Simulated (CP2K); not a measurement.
# C8H16 (trans-1,4-Dimethylcyclohexane) at AM1, part 2 of 2

CP2K 2026.2. Earlier steps stand in the parts before.

## (3) The distorted shape at the same level

Contents of molecule.xyz:

```xyz
24

C      2.292141     1.025545    -1.428644
C      1.039780     0.484162    -0.983833
C      1.015271    -0.953801    -0.480943
C     -0.343098    -1.376832    -0.126709
C     -0.877109    -0.435533     1.043273
C     -2.304206    -1.069077     1.469220
C     -0.986003     0.982305     0.437822
C      0.375264     1.382803     0.042632
H      2.160152     2.063719    -1.812823
H      2.715371     0.390802    -2.284989
H      3.039785     0.982342    -0.543207
H      0.259769     0.528243    -1.834697
H      1.779241    -0.911333     0.254932
H      1.342318    -1.554440    -1.206511
H     -1.016080    -1.477550    -0.910879
H     -0.330181    -2.447542     0.389853
H     -0.250570    -0.559889     1.908201
H     -2.229157    -2.012524     1.801876
H     -3.171527    -1.045939     0.653531
H     -2.766230    -0.277661     2.287979
H     -1.733729     0.921638    -0.307381
H     -1.452214     1.621556     1.222766
H      1.079857     1.361123     0.887950
H      0.344217     2.457709    -0.335051
```

Contents of job.py:

```python
import numpy as np
from ase.io import read
from ase.calculators.cp2k import CP2K

atoms = read("molecule.xyz")
atoms.set_cell([16.2, 14.9, 14.6])
atoms.center()
inp = """
&FORCE_EVAL
  METHOD QUICKSTEP
  &DFT
    &QS
      METHOD AM1
      EPS_DEFAULT 1.0E-10
      &SE
        &COULOMB
          CUTOFF [angstrom] 50
          RC_RANGE [angstrom] 0
        &END COULOMB
        &EXCHANGE
          CUTOFF [angstrom] 50
          RC_RANGE [angstrom] 0
        &END EXCHANGE
      &END SE
    &END QS
    ! cluster boundary conditions
    &POISSON
      PERIODIC NONE
      POISSON_SOLVER ANALYTIC
    &END POISSON
    ! SCF settings
    &SCF
      SCF_GUESS ATOMIC
      EPS_SCF 1.0E-07
      MAX_SCF 80
      &DIAGONALIZATION
        ALGORITHM STANDARD
      &END DIAGONALIZATION
      &MIXING
        METHOD DIRECT_P_MIXING
        ALPHA 0.4
      &END MIXING
    &END SCF
    &PRINT
      &MOMENTS
        PERIODIC F
        REFERENCE COM
        MAX_MOMENT 1
      &END MOMENTS
      &MO ON
        ENERGIES T
        OCCUPATION_NUMBERS T
        NDIGITS 6
        &EACH
          QS_SCF 0
        &END EACH
        ADD_LAST NUMERIC
      &END MO
      &HIRSHFELD OFF
      &END HIRSHFELD
    &END PRINT
  &END DFT
  &SUBSYS
  &END SUBSYS
&END FORCE_EVAL
"""
calculator = CP2K(command="cp2k.psmp -s", label="calc", inp=inp, basis_set=None, basis_set_file=None, potential_file=None, pseudo_potential=None, xc=None, cutoff=None, max_scf=None, charge=None, uks=False,
            force_eval_method=None, print_level="LOW", poisson_solver=None, stress_tensor=False)
atoms.calc = calculator
print("E / eV:", round(atoms.get_potential_energy(), 6))
forces = atoms.get_forces()
print(np.array2string(forces, precision=5, suppress_small=True))
print("largest force / (eV/A): %.4f" % np.linalg.norm(forces, axis=1).max())
```

Command:

```sh
$ OMP_NUM_THREADS=1 python job.py
```

The program printed:

```text
E / eV: -1244.148617
[[ 3.55048 -0.17187 -0.56481]
 [-4.92492 -0.25518 -0.67532]
 [-0.64092  3.48434  0.67356]
 [-0.13525 -1.03791  6.08566]
 [-3.74013 -2.51979 -2.67202]
 [-0.96981  7.49028 -1.51993]
 [-0.02287 -2.20625  3.17969]
 [ 1.01819  1.82601 -0.47483]
 [ 0.25299  0.11051  0.11972]
 [-0.12807  0.5039   0.64284]
 [-0.49558  0.32601 -1.09142]
 [ 0.59225 -0.2007  -0.10861]
 [ 1.1771  -0.63832  2.43442]
 [ 1.94851 -3.35758 -4.08126]
 [-1.78232  0.19681 -2.2482 ]
 [ 0.24383  1.32248 -0.81886]
 [ 0.90512  0.34049  0.9281 ]
 [ 0.55707 -3.77956  1.60508]
 [ 2.04745  0.10919  0.9528 ]
 [ 1.1935  -2.01813 -1.57648]
 [-1.20828  0.09603 -2.15516]
 [ 0.28242  0.55619  0.2964 ]
 [ 0.20513  0.25813  1.03701]
 [ 0.0741  -0.4351   0.03163]]
largest force / (eV/A): 7.7042
```

calc.out:

```text
CP2K| version string:                                       CP2K version 2026.2
 CP2K| Input file name                                                  calc.inp

 GLOBAL| Basis set file name                                           BASIS_SET
 GLOBAL| Potential file name                                           POTENTIAL
 GLOBAL| Coordinate file name                                      __STD_INPUT__
 GLOBAL| Method name                                                        CP2K
 GLOBAL| Project name                                                       calc
 GLOBAL| Run type                                                   ENERGY_FORCE
 GLOBAL| FFT library                                                       FFTW3
 GLOBAL| Diagonalization library                                       ScaLAPACK
 GLOBAL| Global print level                                                  LOW
 GLOBAL| Total number of message passing processes                             1
 GLOBAL| Number of threads for this process                                    1
 GLOBAL| CPU model name                                                  UNKNOWN

 GENERATE|  Preliminary Number of Bonds generated:                             0
 GENERATE|  Achieved consistency in connectivity generation.

 *** WARNING in qs_kind_types.F:2264 :: Information provided in the input ***
 *** file regarding BASIS for KIND <C> will be ignored!                   ***

 *** WARNING in qs_kind_types.F:2264 :: Information provided in the input ***
 *** file regarding BASIS for KIND <H> will be ignored!                   ***

                                   2008 - 2015

 SEMIEMPIRICAL|                             Coulomb Integral cutoff/taper values
 SEMIEMPIRICAL| Cutoff [a.u.]                                             94.486
 SEMIEMPIRICAL| Taper  [a.u.]                                             94.486
 SEMIEMPIRICAL| Range  [a.u.]                                              0.000

 SEMIEMPIRICAL|                            Exchange Integral cutoff/taper values
 SEMIEMPIRICAL| Cutoff [a.u.]                                             94.486
 SEMIEMPIRICAL| Taper  [a.u.]                                             94.486
 SEMIEMPIRICAL| Range  [a.u.]                                              0.000

 TOTAL NUMBERS AND MAXIMUM NUMBERS

  Total number of            - Atomic kinds:                                   2
                             - Atoms:                                         24
                             - Shell sets:                                    32
                             - Shells:                                        32
                             - Primitive Cartesian functions:                192
                             - Cartesian basis functions:                     48
                             - Spherical basis functions:                     48

  Maximum angular momentum of the orbital basis functions:                     1

 SCF PARAMETERS         Density guess:                                    ATOMIC
                        --------------------------------------------------------
                        max_scf:                                              80
                        max_scf_history:                                       0
                        max_diis:                                              4
                        --------------------------------------------------------
                        eps_scf:                                        1.00E-07
                        eps_scf_history:                                0.00E+00
                        eps_diis:                                       1.00E-01
                        eps_eigval:                                     1.00E-05
                        --------------------------------------------------------
                        level_shift [a.u.]:                             0.000000
                        --------------------------------------------------------
                        Mixing method:                           DIRECT_P_MIXING
                        --------------------------------------------------------
                        No outer SCF

 Extrapolation method: initial_guess

 Number of electrons:                                                         48
 Number of occupied orbitals:                                                 24
 Number of molecular orbitals:                                                24

 Number of orbital functions:                                                 48
 Number of independent orbital functions:                                     48

 SCF WAVEFUNCTION OPTIMIZATION

  Step     Update method      Time    Convergence         Total energy    Change
  ------------------------------------------------------------------------------
     1 P_Mix/Diag. 0.40E+00    0.0     0.78452324       -30.4142433055 -3.04E+01
     2 P_Mix/Diag. 0.40E+00    0.0     0.47754592       -35.3768007493 -4.96E+00
     3 P_Mix/Diag. 0.40E+00    0.0     0.28945010       -39.0920555048 -3.72E+00
     4 P_Mix/Diag. 0.40E+00    0.0     0.17562136       -41.5898580877 -2.50E+00
     5 P_Mix/Diag. 0.40E+00    0.0     0.10657692       -43.1862968997 -1.60E+00
     6 P_Mix/Diag. 0.40E+00    0.0     0.06473759       -44.1797855653 -9.93E-01
     7 DIIS/Diag.  0.18E-02    0.0     0.04072575       -44.7889006794 -6.09E-01
     8 DIIS/Diag.  0.12E-03    0.0     0.00044603       -45.7216220055 -9.33E-01
     9 DIIS/Diag.  0.12E-03    0.0     0.00233142       -45.7216217259  2.80E-07
    10 DIIS/Diag.  0.78E-03    0.0     0.00203988       -45.7215995358  2.22E-05
    11 DIIS/Diag.  0.11E-03    0.0     0.00026594       -45.7216220348 -2.25E-05
    12 DIIS/Diag.  0.37E-05    0.0     0.00001121       -45.7216223841 -3.49E-07
    13 DIIS/Diag.  0.15E-05    0.0     0.00000519       -45.7216223847 -5.90E-10
    14 DIIS/Diag.  0.22E-06    0.0     0.00000082       -45.7216223848 -8.64E-11
    15 DIIS/Diag.  0.43E-07    0.0     0.00000007       -45.7216223848 -2.79E-12

  *** SCF run converged in    15 steps ***

  Core-core repulsion energy [eV]:                           5502.95579218324565
  Core Hamiltonian energy [eV]:                             -1873.96178081831340
  Two-electron integral energy [eV]:                        -9746.28525724279825
  Electronic energy [eV]:                                   -6747.10440943971298

  Total energy [eV]:                                        -1244.14861725646711

  Atomic reference energy [eV]:                              1244.30281557186549
  Heat of formation [kcal/mol]:                                 3.55589790957720

 MO| EIGENVALUES AND OCCUPATION NUMBERS
 MO|
 MO|  Index      Eigenvalue [a.u.]        Eigenvalue [eV]             Occupation
 MO|      1              -1.471875             -40.051745               2.000000
 MO|      2              -1.259115             -34.262253               2.000000
 MO|      3              -1.181037             -32.137657               2.000000
 MO|      4              -1.072279             -29.178199               2.000000
 MO|      5              -0.916086             -24.927970               2.000000
 MO|      6              -0.866740             -23.585190               2.000000
 MO|      7              -0.788968             -21.468918               2.000000
 MO|      8              -0.749342             -20.390625               2.000000
 MO|      9              -0.594270             -16.170899               2.000000
 MO|     10              -0.575118             -15.649770               2.000000
 MO|     11              -0.558281             -15.191593               2.000000
 MO|     12              -0.546584             -14.873309               2.000000
 MO|     13              -0.534185             -14.535925               2.000000
 MO|     14              -0.496344             -13.506203               2.000000
 MO|     15              -0.488893             -13.303461               2.000000
 MO|     16              -0.477954             -13.005797               2.000000
 MO|     17              -0.466894             -12.704827               2.000000
 MO|     18              -0.453528             -12.341125               2.000000
 MO|     19              -0.446623             -12.153222               2.000000
 MO|     20              -0.427781             -11.640508               2.000000
 MO|     21              -0.425318             -11.573494               2.000000
 MO|     22              -0.406461             -11.060353               2.000000
 MO|     23              -0.389664             -10.603304               2.000000
 MO|     24              -0.383062             -10.423645               2.000000
 MO| Sum:                                                              48.000000
 MO| E(Fermi):           -0.383062 a.u.        -10.423645 eV

 SE_DIPOLE| Dipole type                                             non-periodic
 SE_DIPOLE| Moment [a.u.]          -0.00059313      -0.00785544       0.00538572
 SE_DIPOLE| Moment [Debye]         -0.00150758      -0.01996654       0.01368914
 SE_DIPOLE| Derivative [a.u.]       0.00000000       0.00000000       0.00000000

 ENERGY| Total FORCE_EVAL ( QS ) energy [hartree]            -45.721622384768580

 -------------------------------------------------------------------------------
 -                                                                             -
 -                                T I M I N G                                  -
 -                                                                             -
 -------------------------------------------------------------------------------
 SUBROUTINE                       CALLS  ASD         SELF TIME        TOTAL TIME
                                MAXIMUM       AVERAGE  MAXIMUM  AVERAGE  MAXIMUM
 CP2K                                 1  1.0    0.081    0.081    0.160    0.160
 qs_forces                            1  2.0    0.000    0.000    0.064    0.064
 qs_energies                          1  3.0    0.000    0.000    0.056    0.056
 scf_env_do_scf                       1  4.0    0.000    0.000    0.052    0.052
 scf_env_do_scf_inner_loop           15  5.0    0.001    0.001    0.052    0.052
 qs_scf_new_mos                      15  6.0    0.000    0.000    0.031    0.031
 rebuild_ks_matrix                   16  6.8    0.000    0.000    0.020    0.020
 build_se_fock_matrix                16  7.8    0.000    0.000    0.020    0.020
 qs_ks_update_qs_env                 15  6.0    0.000    0.000    0.018    0.018
 calculate_dm_sparse                 15  7.0    0.000    0.000    0.013    0.013
 cp_dbcsr_plus_fm_fm_t               15  8.0    0.000    0.000    0.013    0.013
 build_fock_matrix_coulomb           16  8.8    0.008    0.008    0.013    0.013
 dbcsr_multiply_generic              15  9.0    0.001    0.001    0.011    0.011
 read_input                           1  2.0    0.005    0.005    0.009    0.009
 eigensolver_simple                  15  7.0    0.001    0.001    0.007    0.007
 -------------------------------------------------------------------------------

 -------------------------------------------------------------------------------
```

Run time: 1.4 s. Hardware: 1 thread of Arm Neoverse N1, shared host; peak memory 0.14 GiB.

## (4) Results

What follows sums up all 2 parts.

Level: AM1.

| quantity | value |
| --- | --- |
| first shape: total energy | -45.79620 Eh |
| first shape: dipole moment | 0.00 D |
| first shape: HOMO energy | -10.81 eV |
| first shape: heat of formation | -43.2 kcal/mol |
| distorted shape: total energy | -45.72162 Eh |
| distorted shape: dipole moment | 0.02 D |
| distorted shape: HOMO energy | -10.42 eV |
| distorted shape: heat of formation | 3.6 kcal/mol |
| energy change with the atoms displaced | 2.029 eV |

With the atoms displaced the energy rises by 2.03 eV (196 kJ/mol). The first shape isn't relaxed at this level, so the change isn't measured from a minimum.
